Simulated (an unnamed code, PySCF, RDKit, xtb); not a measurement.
**Isomers of C2H6F2Zr, a sample narrowed down**

Which of a sample of isomers of C2H6F2Zr is the most stable in the gas at 298.15 K, and what are its properties? The sample is small against all isomers, and the most stable one of this formula need not be in it. One structure proposed beforehand is put among the starts (marked given), to see whether the search confirms or beats it.

Plan: many cheap relaxations first (GFN2-xTB), then density-functional screening, relaxation at PBE0-D4/def2-SVP, vibrations (at GFN2-xTB) and a final energy. The numbers are computed, not measured.

1 further run of the same task is left out (set aside as unsound or not needed).

**1. Candidates**

Isomers were drawn by moving bonds and hydrogen atoms under normal valences; this is a sample, not all of them. O–O, O–halogen and N–halogen bonds and N–N–N chains are not drawn. That gives 1 candidate.

```csv
label,SMILES,spin
c545,[CH3][Zr]([CH3])([F])[F],singlet
```

Candidates are built by distance geometry, with a force field where one applies, in up to four conformers (letters a to d). 6 more come from a given structure, shaken or with two atoms exchanged.

**2. Cheap relaxation of all starts**

All 10 starts are relaxed the same way. One of them, c751 (given structure shaken), in full:

start.xyz reads:

```xyz
11
c751
C     -1.321388     0.422955     0.334107
C      0.764497    -0.770609     0.381974
F     -0.757598    -0.298448    -2.615768
F      1.749009     2.688962    -1.188857
Zr     0.106938    -0.009398    -0.456128
H     -1.456000     1.844213     1.000251
H     -2.244897     1.327158    -0.276738
H     -1.927739    -0.314300     0.830619
H      1.222201    -0.767646     1.339364
H      2.316344    -0.908781     0.601989
H      1.536113    -2.360715    -0.008177
```

Launch:

```sh
$ xtb start.xyz --gfn 2 --opt --uhf 2
```

The log of the run, cut to the lines that bear on the results:

```text
* xtb version 6.7.1
[...]
          :  # basis functions                  32          :
[...]
          :  # electrons                        32          :
[...]
          :  Hamiltonian                  GFN2-xTB          :
[...]
          :  net charge                          0          :
          :  unpaired electrons                  2          :
[...]
   *** convergence criteria satisfied after 39 iterations ***
[...]
   *** GEOMETRY OPTIMIZATION CONVERGED AFTER 33 ITERATIONS ***
[...]
   *** convergence criteria satisfied after 3 iterations ***
[...]
         ::                     SUMMARY                     ::
         :::::::::::::::::::::::::::::::::::::::::::::::::::::
         :: total energy             -18.452540854658 Eh    ::
         :: gradient norm              0.000383026001 Eh/a0 ::
         :: HOMO-LUMO gap              0.369163581198 eV    ::
         ::.................................................::
         :: SCC energy               -18.575575716297 Eh    ::
         :: -> isotropic ES            0.075101277297 Eh    ::
         :: -> anisotropic ES         -0.006654661541 Eh    ::
         :: -> anisotropic XC          0.000682325221 Eh    ::
         :: -> dispersion             -0.003929518680 Eh    ::
         :: repulsion energy           0.123034861639 Eh    ::
         :: add. restraining           0.000000000000 Eh    ::
         :: total charge              -0.000000000000 e     ::
         :::::::::::::::::::::::::::::::::::::::::::::::::::::
[...]
        17        0.9992           -0.2570148              -6.9937 (HOMO)
        18        0.0008           -0.2434482              -6.6246 (LUMO)
[...]
     #   Z          covCN         q      C6AA      α(0)
     1   6          3.563    -0.205    25.590     7.372
     2   6          3.563    -0.205    25.586     7.371
     3   9          0.641    -0.466    14.409     4.480
     4   9          0.641    -0.465    14.406     4.479
     5  40          2.898     0.748   108.142    25.022
     6   1          0.928     0.098     1.799     2.097
     7   1          0.935     0.101     1.774     2.082
     8   1          0.925     0.097     1.816     2.107
     9   1          0.925     0.097     1.814     2.106
    10   1          0.935     0.102     1.769     2.080
    11   1          0.928     0.099     1.794     2.094
[...]
     #   Z sym  total        # sym  WBO       # sym  WBO       # sym  WBO
 ---------------------------------------------------------------------------
     1   6      3.773 --     8      0.930     6      0.920     7      0.896
                             5      0.653     2      0.290
     2   6      3.773 --     9      0.930    11      0.919    10      0.896
                             5      0.653     1      0.290
     3   9      0.934 --     5      0.834
     4   9      0.935 --     5      0.834
     5  40      3.357 --     4      0.834     3      0.834     2      0.653
                             1      0.653
     6   1      0.990 --     1      0.920
     7   1      0.990 --     1      0.896
     8   1      0.991 --     1      0.930
     9   1      0.991 --     2      0.930
    10   1      0.990 --     2      0.896
[...]
molecular dipole:
                 x           y           z       tot (Debye)
 q only:       -0.592      -0.889       2.007
   full:       -0.413      -0.609       1.382       3.979
molecular quadrupole (traceless):
[...]
          | TOTAL ENERGY              -18.452540854658 Eh   |
          | GRADIENT NORM               0.000383026001 Eh/α |
          | HOMO-LUMO GAP               0.369163581198 eV   |
           -------------------------------------------------
[...]
```

**3. Distinct minima at GFN2-xTB**

9 of the 10 relaxations converged; 5 ended on a minimum already found. 4 distinct structures remain:

```csv
label,start,SMILES after,spin,energy (kcal/mol)
c545d,drawn,[CH3][Zr]([CH3])([F])[F],singlet,0.0
c774,altered,[CH3][C]12[F][ZrH3]1[F]2 ‡,singlet,43.8
c751,altered,[CH3][Zr]([CH3])([F])[F],triplet,67.0
c645,altered,[CH3][Zr]([CH3])([F])[F],triplet,67.0
```

‡ marks the bonded skeleton alone, with all bonds drawn single: no Lewis structure was assigned that passes a check against the bond lengths.

GFN2-xTB has no spin polarisation, so it can't rank spin states and is rough for open shells.

**4. Single points on the low minima**

A choice of the minima (the low ones first, few conformers of a pattern, up to a cap) and the lowest that fell apart get a single point at r2SCAN-D4/def2-SVP on the tight-binding geometry, and one at HF/STO-3G for comparison. The lowest singlets are also tried as triplets at the same geometry (label ending in t). The first, c545d:

input.yaml reads:

```yaml
crystal:
  periodic: [false, false, false]
  atoms:
    - symbol: C
      position_ang: [-1.641383, 3.261541, -1.335574]
    - symbol: C
      position_ang: [-2.374166, -0.002949, -2.645508]
    - symbol: F
      position_ang: [-0.699803, 0.473158, 0.159692]
    - symbol: F
      position_ang: [-3.848539, 1.230227, 0.034798]
    - symbol: Zr
      position_ang: [-2.160715, 1.178625, -0.781389]
    - symbol: H
      position_ang: [-0.642662, 3.344250, -1.797261]
    - symbol: H
      position_ang: [-1.632087, 3.880003, -0.417184]
    - symbol: H
      position_ang: [-2.367653, 3.717253, -2.029398]
    - symbol: H
      position_ang: [-2.771065, -1.002697, -2.383809]
    - symbol: H
      position_ang: [-1.413183, -0.156584, -3.165383]
    - symbol: H
      position_ang: [-3.075025, 0.451437, -3.366598]
basis:
  gaussian: {orbitals: def2-SVP}
hamiltonian: {xc: {name: r2SCAN}, dispersion: d4}
scf: {lower_state_search: off}
output: {orbitals: {seedname: orbitals}}
```

Launch:

```sh
$ dft run input.yaml --threads 2 --pin off --max-ram 5220MiB --events-out events.jsonl --progress --plain --runs-dir runs
```

The log of the run, cut to the lines that bear on the results:

```text
Warning: RAYON_NUM_THREADS=2 ignored (pool sized by the plan → 2); use --threads N
Functional definition: r2SCAN
  name "r2SCAN"
[...]
1238 factors; their error is unknown
[...]
mean field -8881.83089142 eV, -326.4012649384 hartree, gradient 3.4e-6 eV, S^2 0.000000; 0 other end points of the search recorded, 0 dependent functions left out
reference -8881.83092414 eV, -326.4012661411 hartree; 24, 24 occupied and 93, 93 virtual orbitals, 1238 factors
Total energy: -8881.87996613 eV, -326.4030684009 hartree
Checks for a lower state left out: stability, starts, cluster_reference, orbital_swaps, neighbouring_geometries, increment
```

Wall time 2.9 s (2 threads of Arm Neoverse V1, shared host); peak memory 0.14 GiB.

Relative energies in kcal/mol, each column from its lowest structure that stays in one piece:

```csv
label,SMILES,spin,GFN2-xTB,HF/STO-3G,r2SCAN-D4/def2-SVP
c545d,[CH3][Zr]([CH3])([F])[F],singlet,0.0,0.0,0.0
c751,[CH3][Zr]([CH3])([F])[F],triplet,67.0,102.5,84.0
c645,[CH3][Zr]([CH3])([F])[F],triplet,67.0,103.1,84.8
c774,[CH3][C]12[F][ZrH3]1[F]2 ‡,singlet,43.8,142.7,175.6
c774t,[CH3][C]12[F][ZrH3]1[F]2 ‡,triplet,–,–,249.7
```

‡ marks the bonded skeleton alone, with all bonds drawn single: no Lewis structure was assigned that passes a check against the bond lengths.

**5. Refinement at PBE0-D4/def2-SVP**

3 candidates are relaxed at PBE0-D4/def2-SVP (chosen among the lowest in one piece, with other spins of them). The first, c545d:

input.yaml reads:

```yaml
basis:
  gaussian: {orbitals: def2-SVP}
crystal:
  periodic: [false, false, false]
  atoms:
    - {symbol: C, position_ang: [-1.641383, 3.261541, -1.335574]}
    - {symbol: C, position_ang: [-2.374166, -0.002949, -2.645508]}
    - {symbol: F, position_ang: [-0.699803, 0.473158, 0.159692]}
    - {symbol: F, position_ang: [-3.848539, 1.230227, 0.034798]}
    - {symbol: Zr, position_ang: [-2.160715, 1.178625, -0.781389]}
    - {symbol: H, position_ang: [-0.642662, 3.344250, -1.797261]}
    - {symbol: H, position_ang: [-1.632087, 3.880003, -0.417184]}
    - {symbol: H, position_ang: [-2.367653, 3.717253, -2.029398]}
    - {symbol: H, position_ang: [-2.771065, -1.002697, -2.383809]}
    - {symbol: H, position_ang: [-1.413183, -0.156584, -3.165383]}
    - {symbol: H, position_ang: [-3.075025, 0.451437, -3.366598]}
hamiltonian: {xc: pbe0, dispersion: d4}
scf: {lower_state_search: off}
relax: {f_tol: 0.006}
```

Launch:

```sh
$ dft run input.yaml --threads 2 --pin off --max-ram 5220MiB --events-out events.jsonl --progress --plain --runs-dir runs
```

The log of the run, cut to the lines that bear on the results:

```text
Warning: RAYON_NUM_THREADS=2 ignored (pool sized by the plan → 2); use --threads N
[...]
Functional definition: PBE0
  name "PBE0"
[...]
1287 factors; integrals over basis functions are off by at most 2.9e-4 eV
[...]
mean field -8876.55687252 eV, -326.2074483188 hartree, gradient 5.8e-6 eV, S^2 0.000000; 0 other end points of the search recorded, 0 dependent functions left out
[...]
reference -8876.55693793 eV, -326.2074507227 hartree; 24, 24 occupied and 93, 93 virtual orbitals, 1287 factors
relax step   1: F+E_penalty+E_count = -8876.72167773 eV  Δ(F+E_penalty+E_count) = +0.000e0 eV  max|allowed force component| = 1.134e0 eV/Å  Δτ_max = 0.0000 Å  (16 SCF iters, accepted)
[...]
relax step   3: F+E_penalty+E_count = -8876.76202544 eV  Δ(F+E_penalty+E_count) = -2.083e-3 eV  max|allowed force component| = 6.513e-2 eV/Å  Δτ_max = 0.0512 Å  (21 SCF iters, accepted)
[...]
Atom 2 at    -0.769412     0.436549     0.288369 Å, force    -0.000268     0.000168    -0.000187 eV/Å
Atom 3 at    -3.903032     1.221642     0.089817 Å, force     0.000500     0.000053    -0.000194 eV/Å
Atom 4 at    -2.191323     1.171210    -0.744973 Å, force    -0.000378    -0.000322     0.000313 eV/Å
Atom 5 at    -0.689354     3.211186    -1.921793 Å, force    -0.000599     0.000026     0.000189 eV/Å
Atom 6 at    -1.509817     3.901037    -0.497900 Å, force    -0.000035    -0.000432    -0.000676 eV/Å
Atom 7 at    -2.416790     3.651955    -2.011851 Å, force     0.000257    -0.000249    -0.000051 eV/Å
Atom 8 at    -2.645017    -1.015288    -2.474399 Å, force     0.000400     0.000876    -0.000173 eV/Å
Atom 9 at    -1.392082     0.042286    -3.173327 Å, force    -0.000690     0.000174     0.000211 eV/Å
Atom 10 at    -3.114219     0.496441    -3.293520 Å, force     0.000404    -0.000014     0.000189 eV/Å
Dipole moment:     0.041391     0.097709    -0.266702 e Å
Checks for a lower state left out: stability, starts, cluster_reference, orbital_swaps, neighbouring_geometries, increment
```

Run time: 32 s. Hardware: 2 threads of Arm Neoverse V1, shared host; peak memory 0.24 GiB.

Energy change by step (eV): 0.0000, -0.0383, -0.0403, -0.0414, -0.0415, -0.0416, -0.0417, -0.0418, -0.0418, -0.0418, -0.0418.

After the run. Bond lengths: C1–Zr5 2.206 Å, C2–Zr5 2.206 Å, F3–Zr5 1.905 Å, F4–Zr5 1.905 Å, C1–H6 1.106 Å, C1–H7 1.105 Å, C1–H8 1.106 Å, C2–H9 1.105 Å, C2–H10 1.106 Å, C2–H11 1.106 Å. Some angles: C1–Zr5–C2 104.9°, C1–Zr5–F3 108.7°, C1–Zr5–F4 108.8°, C2–Zr5–F3 108.8°, C2–Zr5–F4 108.7°, F3–Zr5–F4 116.3°, Zr5–C1–H6 110.6°, Zr5–C1–H7 112.8°, Zr5–C1–H8 110.7°, Zr5–C2–H9 112.8°.

**6. After refinement**

```csv
label,spin,r2SCAN-D4/def2-SVP (kcal/mol),"PBE0-D4/def2-SVP, relaxed (kcal/mol)",time,note
c545d,singlet,0.0,0.0,32 s,
c751,triplet,84.0,71.0,88 s,
c645,triplet,84.8,71.0,1.7 min,same minimum as c751
```

c545d: Bond lengths: C1–Zr5 2.206 Å, C2–Zr5 2.206 Å, F3–Zr5 1.905 Å, F4–Zr5 1.905 Å, C1–H6 1.106 Å, C1–H7 1.105 Å, C1–H8 1.106 Å, C2–H9 1.105 Å, C2–H10 1.106 Å, C2–H11 1.106 Å. Some angles: C1–Zr5–C2 104.9°, C1–Zr5–F3 108.7°, C1–Zr5–F4 108.8°, C2–Zr5–F3 108.8°, C2–Zr5–F4 108.7°, F3–Zr5–F4 116.3°, Zr5–C1–H6 110.6°, Zr5–C1–H7 112.8°, Zr5–C1–H8 110.7°, Zr5–C2–H9 112.8°.

c751: Bond lengths: C1–Zr5 2.370 Å, C2–Zr5 2.370 Å, F3–Zr5 1.918 Å, F4–Zr5 1.918 Å, C1–H6 1.100 Å, C1–H7 1.108 Å, C1–H8 1.095 Å, C2–H9 1.095 Å, C2–H10 1.108 Å, C2–H11 1.100 Å. Some angles: C1–Zr5–C2 64.1°, C1–Zr5–F3 105.8°, C1–Zr5–F4 120.7°, C2–Zr5–F3 120.7°, C2–Zr5–F4 105.8°, F3–Zr5–F4 125.0°, Zr5–C1–H6 102.6°, Zr5–C1–H7 87.7°, Zr5–C1–H8 129.8°, Zr5–C2–H9 129.8°.

c645: Bond lengths: C1–Zr5 2.370 Å, C2–Zr5 2.370 Å, F3–Zr5 1.918 Å, F4–Zr5 1.918 Å, C1–H6 1.100 Å, C1–H7 1.108 Å, C1–H8 1.095 Å, C2–H9 1.095 Å, C2–H10 1.108 Å, C2–H11 1.100 Å. Some angles: C1–Zr5–C2 64.1°, C1–Zr5–F3 105.8°, C1–Zr5–F4 120.7°, C2–Zr5–F3 120.7°, C2–Zr5–F4 105.8°, F3–Zr5–F4 125.0°, Zr5–C1–H6 102.5°, Zr5–C1–H7 87.7°, Zr5–C1–H8 129.8°, Zr5–C2–H9 129.8°.

**7. Vibrations and thermal terms**

The lowest few in one piece go on as finalists. In this search the thermal terms come from GFN2-xTB at its own nearest minimum. The first, c545d:

start.xyz reads:

```xyz
11
c545d
C     -1.639466     3.217883    -1.356467
C     -2.355770     0.039363    -2.631570
F     -0.769412     0.436549     0.288369
F     -3.903032     1.221642     0.089817
Zr    -2.191323     1.171210    -0.744973
H     -0.689354     3.211186    -1.921793
H     -1.509817     3.901037    -0.497900
H     -2.416790     3.651955    -2.011851
H     -2.645017    -1.015288    -2.474399
H     -1.392082     0.042286    -3.173327
H     -3.114219     0.496441    -3.293520
```

Launch:

```sh
$ xtb start.xyz --gfn 2 --ohess tight
```

The log of the run, cut to the lines that bear on the results:

```text
* xtb version 6.7.1
[...]
          :  # basis functions                  32          :
[...]
          :  # electrons                        32          :
[...]
          :  Hamiltonian                  GFN2-xTB          :
[...]
          :  net charge                          0          :
          :  unpaired electrons                  0          :
[...]
   *** convergence criteria satisfied after 12 iterations ***
[...]
   *** GEOMETRY OPTIMIZATION CONVERGED AFTER 10 ITERATIONS ***
[...]
   *** convergence criteria satisfied after 3 iterations ***
[...]
         ::                     SUMMARY                     ::
         :::::::::::::::::::::::::::::::::::::::::::::::::::::
         :: total energy             -18.559303707019 Eh    ::
         :: gradient norm              0.000078872797 Eh/a0 ::
         :: HOMO-LUMO gap              2.459965034979 eV    ::
         ::.................................................::
         :: SCC energy               -18.686411377049 Eh    ::
         :: -> isotropic ES            0.067687800999 Eh    ::
         :: -> anisotropic ES         -0.002993677073 Eh    ::
         :: -> anisotropic XC         -0.001951013729 Eh    ::
         :: -> dispersion             -0.004072603230 Eh    ::
         :: repulsion energy           0.127107670030 Eh    ::
         :: add. restraining           0.000000000000 Eh    ::
         :: total charge               0.000000000000 e     ::
         :::::::::::::::::::::::::::::::::::::::::::::::::::::
[...]
        16        2.0000           -0.3618790              -9.8472 (HOMO)
        17                         -0.2714771              -7.3873 (LUMO)
[...]
molecular dipole:
                 x           y           z       tot (Debye)
 q only:        0.193       0.456      -1.245
   full:        0.107       0.251      -0.687       1.879
molecular quadrupole (traceless):
[...]
          | TOTAL ENERGY              -18.559303707020 Eh   |
          | TOTAL ENTHALPY            -18.480043985278 Eh   |
          | TOTAL FREE ENERGY         -18.526547318505 Eh   |
          | GRADIENT NORM               0.000078900869 Eh/α |
[...]
```

**8. Zero-point energy and free-energy terms**

As xtb prints them, at 298.15 K, with its own treatment of low modes:

```csv
label,SMILES,spin,lowest mode (cm⁻¹),zero-point (kcal/mol),G − E (kcal/mol)
c545d,[CH3][Zr]([CH3])([F])[F],singlet,15,42.8,20.6
c751,[CH3][Zr]([CH3])([F])[F] ‡,triplet,36,42.4,19.7
```

‡ marks the bonded skeleton alone, with all bonds drawn single: no Lewis structure was assigned that passes a check against the bond lengths.

**9. The final energy**

Each finalist gets a single point at CCSD(T)/def2-SVP + MP2/def2-TZVPP - MP2/def2-SVP.

c545d, CCSD(T)/def2-SVP:

input.yaml reads:

```yaml
crystal:
  periodic: [false, false, false]
  atoms:
    - {symbol: C, position_ang: [-1.639466, 3.217883, -1.356467]}
    - {symbol: C, position_ang: [-2.355770, 0.039363, -2.631570]}
    - {symbol: F, position_ang: [-0.769412, 0.436549, 0.288369]}
    - {symbol: F, position_ang: [-3.903032, 1.221642, 0.089817]}
    - {symbol: Zr, position_ang: [-2.191323, 1.171210, -0.744973]}
    - {symbol: H, position_ang: [-0.689354, 3.211186, -1.921793]}
    - {symbol: H, position_ang: [-1.509817, 3.901037, -0.497900]}
    - {symbol: H, position_ang: [-2.416790, 3.651955, -2.011851]}
    - {symbol: H, position_ang: [-2.645017, -1.015288, -2.474399]}
    - {symbol: H, position_ang: [-1.392082, 0.042286, -3.173327]}
    - {symbol: H, position_ang: [-3.114219, 0.496441, -3.293520]}
basis:
  gaussian:
    orbitals: def2-SVP
correlation:
  method: ccsd_t
  frozen_orbitals: {Zr: 0, H: 0, F: 1, C: 1}
magnetization:
  spin_polarized: false
```

Launch:

```sh
$ dft run input.yaml --threads 2 --pin off --max-ram 5220MiB --events-out events.jsonl --progress --plain --runs-dir runs
```

The log of the run, cut to the lines that bear on the results:

```text
Warning: RAYON_NUM_THREADS=2 ignored (pool sized by the plan → 2); use --threads N
Functional definition: HF
  name "HF"
[...]
1190 factors; integrals over basis functions are off by at most 1.2e-3 eV
[...]
mean field -8832.21121471 eV, -324.5777754528 hartree, gradient 1.9e-6 eV, S^2 0.000000; 0 other end points of the search recorded, 0 dependent functions left out
4 core orbitals not correlated: weight in the atoms' cores, before any rotation towards them, 1.000 or more for the frozen orbitals, at most 0.000 for the correlated occupied ones
reference -8832.21121471 eV, -324.5777754528 hartree; 20, 20 occupied and 93, 93 virtual orbitals, 1190 factors
second order -24.95751147 eV of doubles, -0.00000000 eV of singles
cycle   1  -25.05115642 eV  change   -9.4e-2 eV  update   1.5e-1
[...]
cycle  10  -25.87921009 eV  change   -2.1e-5 eV  update   2.1e-5
perturbative correction -0.71099553 eV, -0.0261286037 hartree
Total energy: -8858.80142033 eV, -325.5549474859 hartree
```

Run time: 29 s. Hardware: 2 threads of Arm Neoverse V1, shared host; peak memory 0.79 GiB.

**10. c545d at MP2/def2-TZVPP**

input.yaml reads:

```yaml
crystal:
  periodic: [false, false, false]
  atoms:
    - symbol: C
      position_ang: [-1.639466, 3.217883, -1.356467]
    - symbol: C
      position_ang: [-2.355770, 0.039363, -2.631570]
    - symbol: F
      position_ang: [-0.769412, 0.436549, 0.288369]
    - symbol: F
      position_ang: [-3.903032, 1.221642, 0.089817]
    - symbol: Zr
      position_ang: [-2.191323, 1.171210, -0.744973]
    - symbol: H
      position_ang: [-0.689354, 3.211186, -1.921793]
    - symbol: H
      position_ang: [-1.509817, 3.901037, -0.497900]
    - symbol: H
      position_ang: [-2.416790, 3.651955, -2.011851]
    - symbol: H
      position_ang: [-2.645017, -1.015288, -2.474399]
    - symbol: H
      position_ang: [-1.392082, 0.042286, -3.173327]
    - symbol: H
      position_ang: [-3.114219, 0.496441, -3.293520]
basis:
  gaussian:
    orbitals: def2-TZVPP
correlation:
  method: mp2
  frozen_orbitals: {Zr: 0, H: 0, F: 1, C: 1}
```

Launch:

```sh
$ dft run input.yaml --threads 2 --pin off --max-ram 5220MiB --events-out events.jsonl --progress --plain --runs-dir runs
```

The log of the run:

```text
Warning: RAYON_NUM_THREADS=2 ignored (pool sized by the plan → 2); use --threads N
[... 2 set-up lines as earlier in the session ...]
  exchange = exact_x
  correlation = 0
1606 factors; integrals over basis functions are off by at most 1.2e-3 eV
mean field evaluation 1: about -8834.8139 eV, gradient 5.9e1 eV
mean field evaluation 2: about -8834.9197 eV, gradient 5.9e1 eV
mean field evaluation 4: about -8841.7523 eV, gradient 4.7e0 eV
mean field evaluation 8: about -8841.8607 eV, gradient 4.7e-1 eV
mean field -8841.86217023 eV, -324.9324415264 hartree, gradient 9.9e-6 eV, S^2 0.000000; 0 other end points of the search recorded, 0 dependent functions left out
4 core orbitals not correlated: weight in the atoms' cores, before any rotation towards them, 1.000 or more for the frozen orbitals, at most 0.000 for the correlated occupied ones
reference -8841.86217023 eV, -324.9324415264 hartree; 20, 20 occupied and 240, 240 virtual orbitals, 1606 factors
second order -33.08055927 eV of doubles, -0.00000000 eV of singles
Total energy: -8874.94272950 eV, -326.1481296568 hartree
```

Run time: 6.6 s. Hardware: 2 threads of Arm Neoverse V1, shared host; peak memory 0.65 GiB.

[end of part 1 of 2]
